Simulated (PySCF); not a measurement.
**H₈OSeSi₃: core binding energies at several levels of theory**

Aim: compute the core binding energies of H₈OSeSi₃ (`O[Si@H]([SiH3])[Se][SiH3]`) at several levels, and see how far they spread and what each costs.

Computed with PySCF 2.14.0, with density-fitted response routines of our own, on a single molecule in the gas phase. Atoms are numbered from 0 throughout.

## (1) Starting geometry

13 atoms, charge 0, multiplicity 1; geometry from: GFN2-xTB. The atoms were then displaced at random by about 0.01 Å, so the start is not that level's minimum.

Bonds of the start (Å): O0–Si1 1.62, Si1–Si2 2.32, Si1–Se3 2.38, Se3–Si4 2.23, O0–H5 0.92, Si1–H6 1.48, Si2–H7 1.49, Si2–H8 1.47, Si2–H9 1.44, Si4–H10 1.44, Si4–H11 1.48, Si4–H12 1.49.

## (2) Relaxing the molecule at PBE0-D3(BJ)/def2-SVP

What the job is given:

```
{"job": {"xc": "PBE0", "basis": "def2-SVP", "d3": "d3bj", "grid": 1, "shake": 0.01, "kind": "geom"}, "charge": 0, "multiplicity": 1}
O     -1.649300    -2.142000    -0.039170
Si    -0.684920    -0.911090     0.374330
Si    -1.917090     1.015910    -0.030850
Se     1.258930    -1.173290    -0.968430
Si     2.561880     0.485980    -0.235710
H     -1.347300    -2.964780    -0.327390
H     -0.128510    -1.165830     1.718750
H     -1.047570     2.219120     0.139320
H     -2.985410     1.114410     0.973090
H     -2.484030     1.081370    -1.353220
H      3.749160     0.387580    -1.039780
H      2.852800     0.270290     1.195680
H      1.827190     1.765440    -0.416960
```

Started as:

```sh
OMP_NUM_THREADS=1 python probes_run.py task.json out
```

The driver reads the jobs from task.json and runs them one after another.

What it wrote:

```text
step   0  E = -3348.78159248  max force = 0.040139
step   1  E = -3348.79238282  max force = 0.008054
step   2  E = -3348.79343559  max force = 0.003931
step   3  E = -3348.79441855  max force = 0.004952
step   4  E = -3348.79497915  max force = 0.007788
step   5  E = -3348.79548502  max force = 0.005638
step   6  E = -3348.79593448  max force = 0.001450
step   7  E = -3348.79604926  max force = 0.000910
step   8  E = -3348.79612892  max force = 0.000902
step   9  E = -3348.79614107  max force = 0.000611
step  10  E = -3348.79616252  max force = 0.000597
step  11  E = -3348.79616546  max force = 0.000627
step  12  E = -3348.79618353  max force = 0.000394
step  13  E = -3348.79620084  max force = 0.000283
step  14  E = -3348.79621046  max force = 0.000317
optimisation converged
```

It took 3.5 min on 1 thread of Arm Neoverse V1, shared host; peak memory 0.57 GiB.

Step by step:

```tsv
step	energy from step 0 (eV)	largest force component (eV/Å)
0	0.0000	2.0640
1	-0.2936	0.4142
2	-0.3223	0.2021
3	-0.3490	0.2546
4	-0.3643	0.4005
5	-0.3780	0.2899
6	-0.3903	0.0746
7	-0.3934	0.0468
8	-0.3956	0.0464
9	-0.3959	0.0314
10	-0.3965	0.0307
11	-0.3966	0.0322
12	-0.3970	0.0203
13	-0.3975	0.0146
14	-0.3978	0.0163
```

Distances of close pairs at the start and the end, largest changes first:

```tsv
bond	before (Å)	after (Å)	change (Å)
Si1–Se3	2.377	2.300	-0.077
Si4–H10	1.437	1.491	+0.054
Si2–H9	1.440	1.494	+0.053
Se3–Si4	2.233	2.285	+0.052
O0–Si1	1.617	1.665	+0.048
O0–H5	0.923	0.964	+0.041
Si2–H8	1.469	1.495	+0.026
Si1–H6	1.477	1.501	+0.024
```

The next job starts from the end point, and lists it.

```tsv
at the end point	value
point group (found at 0.08 Å tolerance)	C1
rotational constants (GHz, main isotopes)	2.237, 0.834, 0.787
dipole moment (D)	1.48
```

## (3) Core-electron binding energies: SCAN, X2C

What the job is given:

```
{"job": {"kind": "xps"}, "charge": 0, "multiplicity": 1}
O     -1.393949    -2.066073     0.217706
Si    -0.612389    -0.595784     0.202514
Si    -2.244127     1.021493    -0.213429
Se     0.970004    -0.538601    -1.466274
Si     2.649447     0.185298    -0.096270
H     -0.830261    -2.846762     0.258524
H      0.141804    -0.343452     1.475259
H     -1.595909     2.368303    -0.192488
H     -3.324520     0.983096     0.819535
H     -2.837370     0.780172    -1.562881
H      3.835032     0.399004    -0.974735
H      2.963837    -0.832576     0.949327
H      2.282437     1.468407     0.572645
```

Level: delta-SCF UKS SCAN, pcX-2 on the ionised atom, pcseg-1 elsewhere, spin-free X2C.

What it wrote:

```text
ground state, core basis on atom 0 (O), 166 functions
  cycle   1  E = -3373.57133987  |g| = 8.44e-01
  cycle   2  E = -3373.04339127  |g| = 1.81e+00
  cycle   3  E = -3373.69586353  |g| = 1.72e-01
  cycle   4  E = -3373.70107207  |g| = 1.01e-01
  cycle   5  E = -3373.70435838  |g| = 2.08e-02
  cycle   6  E = -3373.70450367  |g| = 6.39e-03
  cycle   7  E = -3373.70451755  |g| = 1.99e-03
  cycle   8  E = -3373.70451695  |g| = 3.35e-04
  E(ground) = -3373.80816107 Eh
hole in O 1s of atom 0
  cycle   1  E = -3353.08603250  |g| = 2.22e+00
  cycle   2  E = -3351.07204912  |g| = 2.58e+00
  cycle   3  E = -3353.58718096  |g| = 7.18e-01
  cycle   4  E = -3353.75169968  |g| = 4.63e-01
  cycle   5  E = -3353.89526249  |g| = 1.57e-01
  cycle   6  E = -3353.91207035  |g| = 4.37e-02
  cycle   7  E = -3353.91353484  |g| = 1.02e-02
  cycle   8  E = -3353.91361711  |g| = 1.70e-03
  cycle   9  E = -3353.91361347  |g| = 8.09e-04
  cycle  10  E = -3353.91361677  |g| = 2.77e-04
  E(ion) = -3354.01827786 Eh   <S^2> = 0.7621   hole on atom = 1.000   binding energy = 538.510 eV
ground state, core basis on atom 1 (Si), 177 functions
  cycle   1  E = -3373.77184963  |g| = 2.97e-01
  cycle   2  E = -3373.76966046  |g| = 1.35e-01
  cycle   3  E = -3373.76750353  |g| = 1.67e-01
  cycle   4  E = -3373.77286001  |g| = 1.40e-02
  cycle   5  E = -3373.77289032  |g| = 3.76e-03
  cycle   6  E = -3373.77289562  |g| = 4.95e-04
  E(ground) = -3373.83800977 Eh
hole in Si 1s of atom 1
  cycle   1  E = -3304.80372220  |g| = 4.35e+00
  cycle   2  E = -3303.80797958  |g| = 2.56e+00
  cycle   3  E = -3304.53959617  |g| = 1.29e+00
  cycle   4  E = -3305.74654445  |g| = 4.35e-01
  cycle   5  E = -3305.85773055  |g| = 2.04e-01
  cycle   6  E = -3305.87390125  |g| = 1.23e-01
  cycle   7  E = -3305.88003764  |g| = 2.93e-02
  cycle   8  E = -3305.88055155  |g| = 8.02e-03
  cycle   9  E = -3305.88058976  |g| = 2.65e-03
  cycle  10  E = -3305.88059674  |g| = 8.81e-04
  cycle  11  E = -3305.88059651  |g| = 4.71e-04
  E(ion) = -3305.95350204 Eh   <S^2> = 0.7530   hole on atom = 1.000   binding energy = 1847.232 eV
hole in Si 2p of atom 1
  cycle   1  E = -3369.46795475  |g| = 1.25e+00
  cycle   2  E = -3368.63701467  |g| = 1.56e+00
  cycle   3  E = -3369.61311920  |g| = 5.06e-01
  cycle   4  E = -3369.78971082  |g| = 1.78e-01
  cycle   5  E = -3369.80662199  |g| = 1.02e-01
  cycle   6  E = -3369.81162722  |g| = 3.30e-02
  cycle   7  E = -3369.81205238  |g| = 9.08e-03
  cycle   8  E = -3369.81209861  |g| = 2.97e-03
  cycle   9  E = -3369.81210428  |g| = 8.47e-04
  cycle  10  E = -3369.81210251  |g| = 3.17e-04
  E(ion) = -3369.88820904 Eh   <S^2> = 0.7529   hole on atom = 1.003   binding energy = 107.480 eV
  2p3/2 = 107.303 eV   2p1/2 = 107.929 eV
ground state, core basis on atom 2 (Si), 177 functions
  cycle   1  E = -3373.76329197  |g| = 2.87e-01
  cycle   2  E = -3373.76323237  |g| = 4.49e-02
  cycle   3  E = -3373.76275597  |g| = 6.18e-02
  cycle   4  E = -3373.76354390  |g| = 1.18e-02
  cycle   5  E = -3373.76356243  |g| = 2.73e-03
  cycle   6  E = -3373.76356936  |g| = 2.68e-04
  E(ground) = -3373.82818214 Eh
hole in Si 1s of atom 2
  cycle   1  E = -3304.83962344  |g| = 4.35e+00
  cycle   2  E = -3303.24067856  |g| = 2.53e+00
  cycle   3  E = -3297.31216049  |g| = 2.23e+00
  cycle   4  E = -3305.77895980  |g| = 3.75e-01
  cycle   5  E = -3305.86258813  |g| = 2.62e-01
  cycle   6  E = -3305.90291276  |g| = 1.11e-01
  cycle   7  E = -3305.90769594  |g| = 3.96e-02
  cycle   8  E = -3305.90838596  |g| = 6.40e-03
  cycle   9  E = -3305.90840533  |g| = 2.97e-03
  cycle  10  E = -3305.90841100  |g| = 7.98e-04
  cycle  11  E = -3305.90841213  |g| = 2.87e-04
  E(ion) = -3305.98077090 Eh   <S^2> = 0.7528   hole on atom = 1.000   binding energy = 1846.222 eV
hole in Si 2p of atom 2
  cycle   1  E = -3369.49697608  |g| = 1.23e+00
  cycle   2  E = -3368.56374720  |g| = 1.46e+00
  cycle   3  E = -3369.63983946  |g| = 4.80e-01
  cycle   4  E = -3369.81296857  |g| = 1.63e-01
  cycle   5  E = -3369.82377720  |g| = 1.02e-01
  cycle   6  E = -3369.82961869  |g| = 3.02e-02
  cycle   7  E = -3369.82996578  |g| = 1.11e-02
  cycle   8  E = -3369.83002986  |g| = 3.38e-03
  cycle   9  E = -3369.83003654  |g| = 8.46e-04
  cycle  10  E = -3369.83003703  |g| = 2.96e-04
  E(ion) = -3369.90569441 Eh   <S^2> = 0.7532   hole on atom = 1.002   binding energy = 106.736 eV
  2p3/2 = 106.526 eV   2p1/2 = 107.149 eV
ground state, core basis on atom 4 (Si), 177 functions
  cycle   1  E = -3373.76542897  |g| = 2.88e-01
  cycle   2  E = -3373.76551459  |g| = 3.84e-02
  cycle   3  E = -3373.76550593  |g| = 2.88e-02
  cycle   4  E = -3373.76565290  |g| = 8.13e-03
  cycle   5  E = -3373.76567775  |g| = 1.33e-03
  cycle   6  E = -3373.76567474  |g| = 3.69e-04
  E(ground) = -3373.83044762 Eh
hole in Si 1s of atom 4
  cycle   1  E = -3304.81278219  |g| = 4.35e+00
  cycle   2  E = -3303.92365285  |g| = 2.51e+00
  cycle   3  E = -3304.62715556  |g| = 1.26e+00
  cycle   4  E = -3305.74652340  |g| = 4.85e-01
  cycle   5  E = -3305.85514851  |g| = 2.51e-01
  cycle   6  E = -3305.87786179  |g| = 1.02e-01
  cycle   7  E = -3305.88250378  |g| = 2.76e-02
  cycle   8  E = -3305.88301483  |g| = 7.31e-03
  cycle   9  E = -3305.88305133  |g| = 2.48e-03
  cycle  10  E = -3305.88305503  |g| = 8.90e-04
  cycle  11  E = -3305.88305680  |g| = 4.16e-04
  E(ion) = -3305.95583476 Eh   <S^2> = 0.7530   hole on atom = 1.000   binding energy = 1846.962 eV
hole in Si 2p of atom 4
  cycle   1  E = -3369.47163592  |g| = 1.23e+00
  cycle   2  E = -3368.83424052  |g| = 1.42e+00
  cycle   3  E = -3369.63664038  |g| = 4.77e-01
  cycle   4  E = -3369.79070455  |g| = 1.74e-01
  cycle   5  E = -3369.80406873  |g| = 8.18e-02
  cycle   6  E = -3369.80734752  |g| = 2.61e-02
  cycle   7  E = -3369.80765653  |g| = 7.34e-03
  cycle   8  E = -3369.80768786  |g| = 2.76e-03
  cycle   9  E = -3369.80769785  |g| = 9.20e-04
  cycle  10  E = -3369.80769658  |g| = 4.48e-04
  E(ion) = -3369.88394152 Eh   <S^2> = 0.7537   hole on atom = 1.002   binding energy = 107.390 eV
  2p3/2 = 107.146 eV   2p1/2 = 107.770 eV
```

Wall time 55 s (1 thread of Arm Neoverse V1, shared host); peak memory 0.62 GiB.

Binding energies by hole, beside the orbital energy of the ground state; the difference holds orbital relaxation and, for a density functional, its self-interaction error:

```tsv
hole	stands for	environment	ΔSCF (eV; 2p as the shell's mean)	−ε (eV)	⟨S²⟩
O1s on O0	O0	oxygen bonded to Si, H	538.51	517.0	0.762
Si1s on Si1	Si1	silicon bonded to O, Se, Si, H	1847.23	1794.5	0.753
Si2p on Si1	Si1	silicon bonded to O, Se, Si, H	107.51	97.2	0.753
Si1s on Si2	Si2	silicon bonded to Si, 3 H	1846.22	1793.3	0.753
Si2p on Si2	Si2	silicon bonded to Si, 3 H	106.73	96.2	0.753
Si1s on Si4	Si4	silicon bonded to Se, 3 H	1846.96	1794.1	0.753
Si2p on Si4	Si4	silicon bonded to Se, 3 H	107.35	96.9	0.754
```

With the spin-orbit splitting: Si1 2p3/2 107.30, 2p1/2 107.93 eV; Si2 2p3/2 106.53, 2p1/2 107.15 eV; Si4 2p3/2 107.15, 2p1/2 107.77 eV. The table gives each 2p level as the mean over the whole 2p shell (two parts 2p3/2, one part 2p1/2), which differs a little from the single hole in the log.

## (4) Core holes by ΔSCF: B3LYP, X2C

Settings changed since step 3:

```diff
@@ -1,2 +1,2 @@
-{"job": {"kind": "xps"}, "charge": 0, "multiplicity": 1}
+{"job": {"kind": "xps", "xc": "B3LYP"}, "charge": 0, "multiplicity": 1}
 O     -1.393949    -2.066073     0.217706
```

Level: delta-SCF UKS B3LYP, pcX-2 on the ionised atom, pcseg-1 elsewhere, spin-free X2C.

What it wrote:

```text
ground state, core basis on atom 0 (O), 166 functions
  cycle   1  E = -3373.60292474  |g| = 8.18e-01
  cycle   2  E = -3373.28374803  |g| = 1.51e+00
  cycle   3  E = -3373.72472484  |g| = 1.20e-01
  cycle   4  E = -3373.72740757  |g| = 6.36e-02
  cycle   5  E = -3373.72873336  |g| = 1.01e-02
  cycle   6  E = -3373.72876568  |g| = 2.30e-03
  cycle   7  E = -3373.72876676  |g| = 5.46e-04
  cycle   8  E = -3373.72876767  |g| = 1.07e-04
  E(ground) = -3373.73102355 Eh
hole in O 1s of atom 0
  cycle   1  E = -3353.12632770  |g| = 2.23e+00
  cycle   2  E = -3351.59176464  |g| = 2.51e+00
  cycle   3  E = -3353.72670429  |g| = 5.89e-01
  cycle   4  E = -3353.85974015  |g| = 3.45e-01
  cycle   5  E = -3353.94067138  |g| = 9.72e-02
  cycle   6  E = -3353.94685349  |g| = 2.47e-02
  cycle   7  E = -3353.94732572  |g| = 5.27e-03
  cycle   8  E = -3353.94734316  |g| = 9.92e-04
  cycle   9  E = -3353.94734570  |g| = 5.41e-04
  cycle  10  E = -3353.94734271  |g| = 1.46e-04
  E(ion) = -3353.94951695 Eh   <S^2> = 0.7570   hole on atom = 1.000   binding energy = 538.282 eV
ground state, core basis on atom 1 (Si), 177 functions
  cycle   1  E = -3373.76941294  |g| = 1.71e-01
  cycle   2  E = -3373.76891769  |g| = 7.96e-02
  cycle   3  E = -3373.76894989  |g| = 7.32e-02
  cycle   4  E = -3373.76994663  |g| = 1.04e-02
  cycle   5  E = -3373.76996204  |g| = 2.07e-03
  cycle   6  E = -3373.76996236  |g| = 1.72e-04
  E(ground) = -3373.77302041 Eh
hole in Si 1s of atom 1
  cycle   1  E = -3304.83974068  |g| = 4.39e+00
  cycle   2  E = -3304.43889657  |g| = 2.36e+00
  cycle   3  E = -3305.12161323  |g| = 1.05e+00
  cycle   4  E = -3305.82716040  |g| = 3.94e-01
  cycle   5  E = -3305.93172031  |g| = 8.75e-02
  cycle   6  E = -3305.93561039  |g| = 4.60e-02
  cycle   7  E = -3305.93674238  |g| = 1.71e-02
  cycle   8  E = -3305.93686064  |g| = 3.69e-03
  cycle   9  E = -3305.93686502  |g| = 7.85e-04
  cycle  10  E = -3305.93686572  |g| = 1.86e-04
  E(ion) = -3305.93994542 Eh   <S^2> = 0.7519   hole on atom = 1.000   binding energy = 1845.832 eV
hole in Si 2p of atom 1
  cycle   1  E = -3369.47188555  |g| = 1.24e+00
  cycle   2  E = -3369.02710790  |g| = 1.35e+00
  cycle   3  E = -3369.71421239  |g| = 3.78e-01
  cycle   4  E = -3369.81148864  |g| = 1.09e-01
  cycle   5  E = -3369.81913514  |g| = 3.72e-02
  cycle   6  E = -3369.81999641  |g| = 1.13e-02
  cycle   7  E = -3369.82005071  |g| = 3.00e-03
  cycle   8  E = -3369.82005459  |g| = 1.05e-03
  cycle   9  E = -3369.82005424  |g| = 2.38e-04
  E(ion) = -3369.82308962 Eh   <S^2> = 0.7531   hole on atom = 1.002   binding energy = 107.483 eV
  2p3/2 = 107.239 eV   2p1/2 = 107.860 eV
ground state, core basis on atom 2 (Si), 177 functions
  cycle   1  E = -3373.76110137  |g| = 1.63e-01
  cycle   2  E = -3373.76113920  |g| = 3.60e-02
  cycle   3  E = -3373.76110686  |g| = 3.14e-02
  cycle   4  E = -3373.76129872  |g| = 9.43e-03
  cycle   5  E = -3373.76131544  |g| = 1.43e-03
  cycle   6  E = -3373.76131646  |g| = 1.95e-04
  E(ground) = -3373.76392902 Eh
hole in Si 1s of atom 2
  cycle   1  E = -3304.87446023  |g| = 4.39e+00
  cycle   2  E = -3304.89318761  |g| = 2.12e+00
  cycle   3  E = -3305.58744169  |g| = 7.32e-01
  cycle   4  E = -3305.90857792  |g| = 2.76e-01
  cycle   5  E = -3305.95666447  |g| = 1.08e-01
  cycle   6  E = -3305.96429131  |g| = 2.30e-02
  cycle   7  E = -3305.96453058  |g| = 1.32e-02
  cycle   8  E = -3305.96460008  |g| = 2.46e-03
  cycle   9  E = -3305.96460196  |g| = 4.75e-04
  E(ion) = -3305.96724289 Eh   <S^2> = 0.7519   hole on atom = 1.000   binding energy = 1844.842 eV
hole in Si 2p of atom 2
  cycle   1  E = -3369.50171899  |g| = 1.22e+00
  cycle   2  E = -3369.41149748  |g| = 1.04e+00
  cycle   3  E = -3369.80256243  |g| = 2.21e-01
  cycle   4  E = -3369.83420006  |g| = 9.72e-02
  cycle   5  E = -3369.84033247  |g| = 3.26e-02
  cycle   6  E = -3369.84103189  |g| = 7.16e-03
  cycle   7  E = -3369.84105363  |g| = 2.65e-03
  cycle   8  E = -3369.84105878  |g| = 8.80e-04
  cycle   9  E = -3369.84105860  |g| = 1.73e-04
  E(ion) = -3369.84377921 Eh   <S^2> = 0.7528   hole on atom = 1.002   binding energy = 106.673 eV
  2p3/2 = 106.459 eV   2p1/2 = 107.077 eV
ground state, core basis on atom 4 (Si), 177 functions
  cycle   1  E = -3373.76364065  |g| = 1.65e-01
  cycle   2  E = -3373.76373796  |g| = 3.67e-02
  cycle   3  E = -3373.76378274  |g| = 2.18e-02
  cycle   4  E = -3373.76387741  |g| = 5.39e-03
  cycle   5  E = -3373.76389024  |g| = 7.98e-04
  cycle   6  E = -3373.76388758  |g| = 2.13e-04
  E(ground) = -3373.76619918 Eh
hole in Si 1s of atom 4
  cycle   1  E = -3304.84964048  |g| = 4.39e+00
  cycle   2  E = -3304.77347795  |g| = 2.19e+00
  cycle   3  E = -3305.38318544  |g| = 8.77e-01
  cycle   4  E = -3305.84117394  |g| = 3.78e-01
  cycle   5  E = -3305.93575654  |g| = 9.57e-02
  cycle   6  E = -3305.93925089  |g| = 5.07e-02
  cycle   7  E = -3305.94018791  |g| = 1.40e-02
  cycle   8  E = -3305.94029894  |g| = 2.73e-03
  cycle   9  E = -3305.94030304  |g| = 4.81e-04
  E(ion) = -3305.94263614 Eh   <S^2> = 0.7520   hole on atom = 1.000   binding energy = 1845.573 eV
hole in Si 2p of atom 4
  cycle   1  E = -3369.47867772  |g| = 1.23e+00
  cycle   2  E = -3369.22934552  |g| = 1.19e+00
  cycle   3  E = -3369.73806861  |g| = 3.30e-01
  cycle   4  E = -3369.81297003  |g| = 1.03e-01
  cycle   5  E = -3369.81895011  |g| = 3.92e-02
  cycle   6  E = -3369.81964185  |g| = 1.23e-02
  cycle   7  E = -3369.81970722  |g| = 2.33e-03
  cycle   8  E = -3369.81971163  |g| = 8.37e-04
  cycle   9  E = -3369.81971195  |g| = 2.53e-04
  E(ion) = -3369.82202946 Eh   <S^2> = 0.7535   hole on atom = 1.002   binding energy = 107.326 eV
  2p3/2 = 107.078 eV   2p1/2 = 107.698 eV
```

Wall time 100 s (1 thread of Arm Neoverse V1, shared host); peak memory 0.74 GiB.

The holes in one table. −ε is the ground-state orbital energy:

```tsv
hole	stands for	environment	ΔSCF (eV; 2p as the shell's mean)	−ε (eV)	⟨S²⟩
O1s on O0	O0	oxygen bonded to Si, H	538.28	521.2	0.757
Si1s on Si1	Si1	silicon bonded to O, Se, Si, H	1845.83	1804.1	0.752
Si2p on Si1	Si1	silicon bonded to O, Se, Si, H	107.45	99.8	0.753
Si1s on Si2	Si2	silicon bonded to Si, 3 H	1844.84	1802.9	0.752
Si2p on Si2	Si2	silicon bonded to Si, 3 H	106.66	98.8	0.753
Si1s on Si4	Si4	silicon bonded to Se, 3 H	1845.57	1803.6	0.752
Si2p on Si4	Si4	silicon bonded to Se, 3 H	107.28	99.5	0.753
```

With the spin-orbit splitting: Si1 2p3/2 107.24, 2p1/2 107.86 eV; Si2 2p3/2 106.46, 2p1/2 107.08 eV; Si4 2p3/2 107.08, 2p1/2 107.70 eV. The table gives each 2p level as the mean over the whole 2p shell (two parts 2p3/2, one part 2p1/2), which differs a little from the single hole in the log.

(Continued in part 2 of 4.)
